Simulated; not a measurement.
# ZrH3: from a guess to a relaxed structure, part 3 of 3

Aim: relax a trial structure of ZrH3 and see where it ends.

DFT PBE, scalar-relativistic, plane waves, PAW.

**4. Spin check on a coarse mesh**

input.yaml reads:

```yaml
crystal:
  lattice:
    - [-2.0008606719, 2.0008606719, 2.0008606719]
    - [2.0008606719, -2.0008606719, 2.0008606719]
    - [2.0008606719, 2.0008606719, -2.0008606719]
  atoms:
    - { symbol: Zr, position: [0.0, 0.0, 0.0], spin: 1.0 }
    - { symbol: H, position: [0.0, 0.5, 0.5] }
    - { symbol: H, position: [0.5, 0.0, 0.5] }
    - { symbol: H, position: [0.5, 0.5, 0.0] }
basis:
  ecutwfc: 420
kpoints:
  mp_grid: { grid: [6, 6, 6] }
hamiltonian:
  xc: pbe
scf:
  occupations: { method: gaussian, width: 0.1 }
  lower_state_search: "off"
output:
  forces: true
  stress: true
  eigenvalues: true
  populations: true
magnetization:
  spin_polarized: true
```

Started as:

```console
dft run input.yaml --threads 1 --pin off --max-ram 2560MiB --backend cpu --events-out ev --progress --plain --runs-dir out
```

What it wrote (excerpt; [...] marks lines left out):

```text
[...]
SCF converged after 15 iterations
Magnetization: -0.0000 μB (7.5000 up, 7.5000 down)
Absolute magnetization: 0.0000 μB (∫|ρ↑−ρ↓|, with the PAW one-centre terms)
Spin contamination: 0.0000 ħ² per cell (⟨S²⟩ above its minimum at these occupations)
[...]
  P = ⅓ Tr σ = -0.0099 GPa (-0.099 kbar)
--- Band table (eV; the first three rows and the last of 32) ---
  k-point 0 ↑: bands = ["-38.1761", "-16.0382", "-16.0382", "-16.0382", "1.2599", "8.6166", "8.6166", "11.4833", "11.4833", "11.4833", "19.6340", "19.6340"]
[...]
--- Löwdin populations: 4 sites ---
  site symbol       q [e]    m [muB]
     0     Zr     11.5063    -0.0000
     1      H      1.1465     0.0000
     2      H      1.1465     0.0000
     3      H      1.1465     0.0000
  spilling = 0.003612 (of n_electrons = 15.000000)
```

It took 1.5 s on 1 thread of AMD EPYC 7B13 (Zen 3), shared host; peak memory 0.32 GiB.

Site by site:

| atom | Löwdin electrons |
| --- | --- |
| Zr1 | 11.51 |
| H2 | 1.15 |
| H3 | 1.15 |
| H4 | 1.15 |

The same cell is solved with trial moments on Zr. The largest site moment that stays is 0.00 μB and the cell's total 0.00 μB. The workflow keeps spin only above 0.25 μB on a site, so the next run goes without spin.

**5. Relaxation on the finer mesh**

The end of the coarse run is made exact in the group found at a tolerance of 0.06 Å and reduced to its primitive cell.

input.yaml reads:

```yaml
crystal:
  lattice:
    - [-2.0008606719, 2.0008606719, 2.0008606719]
    - [2.0008606719, -2.0008606719, 2.0008606719]
    - [2.0008606719, 2.0008606719, -2.0008606719]
  atoms:
    - { symbol: Zr, position: [0.0, 0.0, 0.0] }
    - { symbol: H, position: [0.0, 0.5, 0.5] }
    - { symbol: H, position: [0.5, 0.0, 0.5] }
    - { symbol: H, position: [0.5, 0.5, 0.0] }
basis:
  ecutwfc: 420
kpoints:
  mp_grid: { grid: [16, 16, 16] }
hamiltonian:
  xc: pbe
scf:
  occupations: { method: gaussian, width: 0.1 }
output:
  forces: true
  stress: true
  eigenvalues: true
  write_density: true
  write_potential: true
  elf: true
  volumetric_format: npy
relax:
  adjacent_minimum: "off"
  f_tol: 0.01
  max_steps: 80
  cell: { stress_tol: 0.05 }
```

Started as:

```console
dft run input.yaml --threads 1 --pin off --max-ram 2560MiB --backend cpu --events-out ev --progress --plain --runs-dir out
```

What it wrote:

```text
Warning: RAYON_NUM_THREADS=1 ignored (pool sized by the plan → 1); use --threads N
Engine: dft, x86_64-unknown-linux-gnu
Pseudopotentials: kind: paw
Pseudopotential: Zr, paw, valence charge 12, recommended cutoff 420 eV (normal), Zr.paw
Pseudopotential: H, paw, valence charge 1, recommended cutoff 420 eV (normal), H.paw
Functional definition: PBE
  parameter kappa = 0.804
  parameter beta = 0.06672455060314922
  exchange = pbe_x(kappa = kappa, mu = beta*pi^2/3)
  correlation = pbe_c(beta = beta)
Crystal: 4 atoms, lattice volume = 32.041 Å³
Basis set: ecut = 420 eV, 627 PW (Γ), exchange–correlation on 48×48×48 points (8 copies of the dense FFT grid, shifted against one another)
Bands: 12, of which v1, the nominal top of the filled ones, is band 8 counted from 1 (7 counted from 0)
Symmetry: 48 space group operations
Space group: Im-3m (ITA 229), of the structure as read, at distance tolerance 3.2e-5 Å
k-points: 145 of 4096
Non-local potential: Zr, projectors of the file, l = 0: 3, l = 1: 2, l = 2: 2, l = 3: 2
Non-local potential: H, projectors of the file, l = 0: 2, l = 1: 1
PAW form: soft (Blöchl's): semilocal exchange-correlation on the pseudo side does not see the compensation charge
PAW one-centre angular grid: Zr, 590 points (default); XC on 64 Gauss nodes
PAW one-centre angular grid: H, 110 points (default); XC on 64 Gauss nodes
Initial density: superposition of atomic densities (neutral atoms: chi_scale 0, normalization atom), corrected by the library's trained network
Initial wavefunctions: pseudopotential atomic-orbital guess
Functional: x = pbe(κ = 0.804, μ = 0.2195149727645171), c = pbe(β = 0.06672455060314922)
SCF iter   1: F=—  HF=-4230.604749 eV  |F-HF|=—  |Δ(HF+E_count)|=         —  Δρ=7.14e-3  dr2=1.21e-2  ethr=1.77e-3  ⟨swp⟩=5.0  Hψ=8781  notcnv=0
preconditioner: auto → Kerker (q_TF=auto, 2.404 Å⁻¹)  [metal: Δε(μ)=0.003 eV  Ē_g=7.160 eV  σ=0.100 eV  W_gap=0.02  n_scr=12 (ndim 8)  ℏωp=17.4 eV  f_vac=0.000  D(μ)=2.37/eV (n_scr^D=18)]
SCF iter   2: F=—  HF=-4230.603399 eV  |F-HF|=—  |Δ(HF+E_count)|=   1.35e-3  Δρ=3.74e-3  dr2=2.52e-3  ethr=8.09e-5  ⟨swp⟩=1.0  Hψ=2900  notcnv=0
SCF iter   3: F=—  HF=-4230.603921 eV  |F-HF|=—  |Δ(HF+E_count)|=   5.21e-4  Δρ=8.64e-4  dr2=1.10e-4  ethr=1.68e-5  ⟨swp⟩=2.1  Hψ=2166  notcnv=0
SCF iter   4: F=—  HF=-4230.603984 eV  |F-HF|=—  |Δ(HF+E_count)|=   6.30e-5  Δρ=9.31e-5  dr2=1.74e-6  ethr=7.34e-7  ⟨swp⟩=2.0  Hψ=2182  notcnv=0
SCF iter   5: F=—  HF=-4230.603982 eV  |F-HF|=—  |Δ(HF+E_count)|=   1.18e-6  Δρ=2.04e-5  dr2=6.35e-8  ethr=1.16e-8  ⟨swp⟩=2.9  Hψ=2823  notcnv=0
SCF iter   6: F=-4230.603982 eV  HF=-4230.603982 eV  |F-HF|=1.13e-9  |Δ(HF+E_count)|=   2.61e-8  Δρ=3.39e-6  dr2=1.27e-9  ethr=4.23e-10  ⟨swp⟩=6.3  Hψ=9799  notcnv=0
SCF 1 converged in 6 iterations: F = -4230.603982 eV  dr2 = 1.27e-9
relax step   1: F+E_penalty+E_count = -4230.60398240 eV  Δ(F+E_penalty+E_count) = +0.000e0 eV  max|allowed force component| = 1.069e-30 eV/Å  Δτ_max = 0.0000 Å  P = -0.022 GPa  Ω = 32.041 Å³  (6 SCF iters, dr2 threshold 1.00e-7 eV, accepted)
Initial density: handed on by an earlier stage of this run
Initial wavefunctions: pseudopotential atomic-orbital guess (no wavefunctions were taken with the density)
iter 1 solved again at ethr=3.17e-8 eV; its pass at ethr=3.10e-3 eV (dr2=4.76e-6 eV) is discarded
SCF iter   1: F=—  HF=-4230.603985 eV  |F-HF|=—  |Δ(HF+E_count)|=         —  Δρ=3.34e-6  dr2=1.31e-9  ethr=3.17e-8  ⟨swp⟩=3.3  Hψ=14290  notcnv=0
preconditioner: auto → Kerker (q_TF=auto, 2.404 Å⁻¹)  [metal: Δε(μ)=0.002 eV  Ē_g=7.116 eV  σ=0.100 eV  W_gap=0.01  n_scr=12 (ndim 8)  ℏωp=17.4 eV  f_vac=0.000  D(μ)=2.40/eV (n_scr^D=18)]
SCF iter   2: F=—  HF=-4230.603982 eV  |F-HF|=—  |Δ(HF+E_count)|=   2.45e-6  Δρ=2.07e-6  dr2=4.93e-10  ethr=8.73e-12  ⟨swp⟩=2.3  Hψ=2841  notcnv=0
SCF iter   3: F=-4230.603982 eV  HF=-4230.603982 eV  |F-HF|=1.09e-11  |Δ(HF+E_count)|=  4.96e-10  Δρ=3.23e-7  dr2=2.75e-11  ethr=1.00e-12  ⟨swp⟩=4.0  Hψ=7927  notcnv=0
SCF 2 converged in 3 iterations: F = -4230.603982 eV  dr2 = 2.75e-11
relax step   2: F+E_penalty+E_count = -4230.60398240 eV  Δ(F+E_penalty+E_count) = -1.064e-10 eV  max|allowed force component| = 4.612e-31 eV/Å  Δτ_max = 0.0000 Å  P = -0.022 GPa  Ω = 32.041 Å³  stress off target by 2.24e-2 GPa  SCF on the basis re-selected at this cell (its energy is not comparable with the rows above)  (3 SCF iters)
basis re-selected at this cell: Δ(F+E_penalty+E_count) = -1.064e-10 eV, ΔP = -0.000 GPa vs the last step (what re-selecting the basis moved, of the pressure what is left beyond the Pulay correction that the steps carried, after the strain that the cell walked since its last selection, with what the two solves' SCF thresholds leave and, on support functions, any second-order correction that the steps lacked; it is no measure of the basis error at this ecutwfc). This SCF's stress stands 2.24e-2 GPa from its target on what of the cell is left free (relax.cell.stress_tol is 5.00e-2 GPa) and its largest allowed force component is 4.61e-31 eV/Å (relax.f_tol is 1.00e-2 eV/Å): within both
SCF converged after 3 iterations
Free energy (F): -4230.603982 eV
Harris-Foulkes:  -4230.603982 eV  (|F-HF|=1.09e-11)
Internal energy: -4230.591969 eV  (E = F + TS)
E sigma→0 (E₀):  -4230.597976 eV
Entropy (-TS):   -0.012013 eV (-3.003 meV/atom)
Fermi energy:    11.358427 eV
--- Per-component energies (eV) ---
  E_band       = -124.059690
  E_kinetic    = 374.543905
  E_local      = -699.694474  (includes V_loc(G=0)·N_el)
  E_nonlocal   = 83.810114
  E_hartree    = 212.910358
  E_xc         = -189.194026
  E_vxc        = -226.683850  (∫ρ·V_xc dr)
  E_paw        = -2955.249427  (= ΣΔE_a)
  E_vpaw       = -81.852421  (= ΣTr[D̂ρ^β])
  E_aug_tail   = -0.003555  (compensation charges beyond the density's cutoff)
  E_ewald      = -1057.714864
  E_smearing   = -0.012013  (= −TS)
  E_closure    = 0.000000  (closes the sum)
  Σ components = -4230.603982   (vs F -4230.603982, Δ=0.00e0)
--- Forces (eV/Å), atoms counted from 1 ---
  atom   1  Zr    -0.00000000     0.00000000     0.00000000
  atom   2  H     -0.00000000    -0.00000000     0.00000000
  atom   3  H      0.00000000    -0.00000000    -0.00000000
  atom   4  H      0.00000000    -0.00000000    -0.00000000
  max |Σ_I F_I| component: 5.30e-31 eV/Å
--- Stress (GPa, compression-positive) ---
       -0.022420       0.000000      -0.000000
       -0.000000      -0.022420       0.000000
        0.000000       0.000000      -0.022420
  P = ⅓ Tr σ = -0.0224 GPa (-0.224 kbar)
--- Band table (eV; the first three rows and the last of 145) ---
  k-point 0: bands = ["-38.1805", "-16.0423", "-16.0423", "-16.0423", "1.2590", "8.6150", "8.6150", "11.4814", "11.4814", "11.4814", "19.6331", "19.6331"]
  k-point 1: bands = ["-38.1788", "-16.0591", "-16.0468", "-16.0435", "1.3487", "8.5235", "8.6551", "11.4020", "11.4495", "11.5688", "19.5787", "19.6725"]
  k-point 2: bands = ["-38.1741", "-16.1066", "-16.0598", "-16.0469", "1.6113", "8.2464", "8.7762", "11.1896", "11.4221", "11.8277", "18.6965", "19.3352"]
  k-point 144: bands = ["-38.1078", "-16.2975", "-16.2975", "-16.2975", "3.9970", "3.9970", "12.2224", "14.5595", "14.5595", "14.5595", "14.6742", "14.6742"]
--- Relaxed structure (1 steps of the walk, 1 accepted, 1 SCFs on fresh bases) ---
  F+E_penalty+E_count = -4230.60398240 eV   max|allowed force component| = 4.612e-31 eV/Å   (the final SCF, on the basis selected at the relaxed cell)
  cell:  # Å, volume = 32.0413 Å³
    - [-2.0008606719, 2.0008606719, 2.0008606719]
    - [2.0008606719, -2.0008606719, 2.0008606719]
    - [2.0008606719, 2.0008606719, -2.0008606719]
  atoms:
    - { symbol: Zr, position: [0.0, 0.0, 0.0] }
    - { symbol: H, position: [0.0, 0.5, 0.5] }
    - { symbol: H, position: [0.5, 0.0, 0.5] }
    - { symbol: H, position: [0.5, 0.5, 0.0] }
```

Wall time 5.3 s (1 thread of AMD EPYC 7B13 (Zen 3), shared host); peak memory 0.4 GiB.

Step by step:

```csv
step,E - E(step 1) (eV/cell),largest force component (eV/Å),pressure (GPa),volume (Å³)
1,0.0000,0.0000,-0.02,32.04
2,0.0000,0.0000,-0.02,32.04
```

Step 1 is the start. Step 2 repeats the geometry before it on a plane-wave basis chosen anew for that cell, so its energy need not be comparable with the rows above.

Lengths and angles in the start's conventional setting:

|  | before | after | change |
| --- | --- | --- | --- |
| a (Å) | 4.002 | 4.002 | 0.0 % |
| b (Å) | 4.002 | 4.002 | 0.0 % |
| c (Å) | 4.002 | 4.002 | 0.0 % |
| volume (Å³/atom) | 8.01 | 8.01 | 0.0 % |
| shortest distance (Å) | 2.001 | 2.001 | 0.0 % |
| space group (0.01 Å) | Im-3m | Im-3m | same |

The run keeps the 48 symmetry operations of the start, so it could not have lowered the symmetry.

Axes a, b and c in the maps are those of this run's conventional cell (a, b, c = 4.002, 4.002, 4.002 Å).

Density in a lattice plane of the grid's cell (edges 4.00 and 4.00 Å, at 0.000 of the third edge), which holds Zr and H.

Ten even steps from '0' (0.14 e/Å³) to '9' (4.11 e/Å³):
```
899852100012221000125899
998631000001110000013689
765320000000000000002356
332100000000000000000123
110000000000000000000001
000000000000000000000000
000000000000000000000000
110000000001110000000001
221000000012221000000012
431000000013431000000013
221000000012221000000012
110000000001110000000001
000000000000000000000000
000000000000000000000000
110000000000000000000001
332100000000000000000123
765320000000000000002356
998631000001110000013689
899852100012221000125899
689863100113431100136898
```
Columns run along the first of these edges and rows up along the second, over one cell in 24 and 20 even steps from the bottom left corner. Atoms in the plane (fractional): Zr at (0.00, 0.00), H at (0.50, 0.00), H at (0.50, 0.50), H at (0.00, 0.50).

ELF in the same plane.

Ten even steps from ' ' (0.00) to '@' (1.00):
```
..--**####++::::==##@@@@@@@@@@##==::::++####**--
**########==::..==**@@@@@@@@@@**--..::==########
########++--....::++**##%%##**++::....--++####%%
****++==::......::::--======--::::......::==++**
::::::............::::::::::::::............::::
::::............::----======----::............::
****++==--::..::--++####%%####++--::..::--==++**
@@@@@@##++--::--++##@@@@@@@@@@##++--::--++##@@@@
@@@@@@%%**==::--**%%@@@@@@@@@@%%**==::==**%%@@@@
@@@@@@@@**==::==**@@@@@@@@@@@@@@**==::==**@@@@@@
@@@@@@%%**==::==**%%@@@@@@@@@@%%**--::==**%%@@@@
@@@@@@##++--::--++##@@@@@@@@@@##++--::--++##@@@@
****++==--::..::--++####%%####++--::..::--==++**
::::............::----======----::............::
::::::............::::::::::::::............::::
****++==::......::::--======--::::......::==++**
##%%####++--....::++**##%%##**++::....--++######
**########==::..--**@@@@@@@@@@**==..::==########
..--**####++::::==##@@@@@@@@@@##==::::++####**--
  ..++####**::::++%%@@@@@@@@@@%%++::::**####++..
```
Columns run along the first of these edges and rows up along the second, over one cell in 24 and 20 even steps from the bottom left corner. Atoms in the plane (fractional): Zr at (0.00, 0.00), H at (0.50, 0.00), H at (0.50, 0.50), H at (0.00, 0.50).

Both are smooth fields of the valence electrons: close to the nuclei they are not physical.

Maxima of ELF outside the ion cores: 1.00 at H.

**6. Outcome**

This closing draws on all 3 parts. Changes of volume or cell count from the first structure of part 1.

| quantity | value |
| --- | --- |
| symmetry at the end (tolerance 0.05 Å) | space group Im-3m (No. 229) |
| conventional cell | a = 4.002 Å, b = 4.002 Å, c = 4.002 Å, α = 90.00°, β = 90.00°, γ = 90.00° |
| volume | 8.01 Å³/atom |
| energy over the elements (uncorrected; H, N, O, F and Cl as molecules) | +0.21 eV/atom |
| gap on the mesh | none (metal) |

The space group Im-3m (No. 229) is kept, and the volume per atom shrinks by 25.2 % from the first guess. The formation energy is positive, so the separate elements lie lower. No finished test with a distortion of lower symmetry is shown, so the end may be a saddle point. Other magnetic orders were not searched.
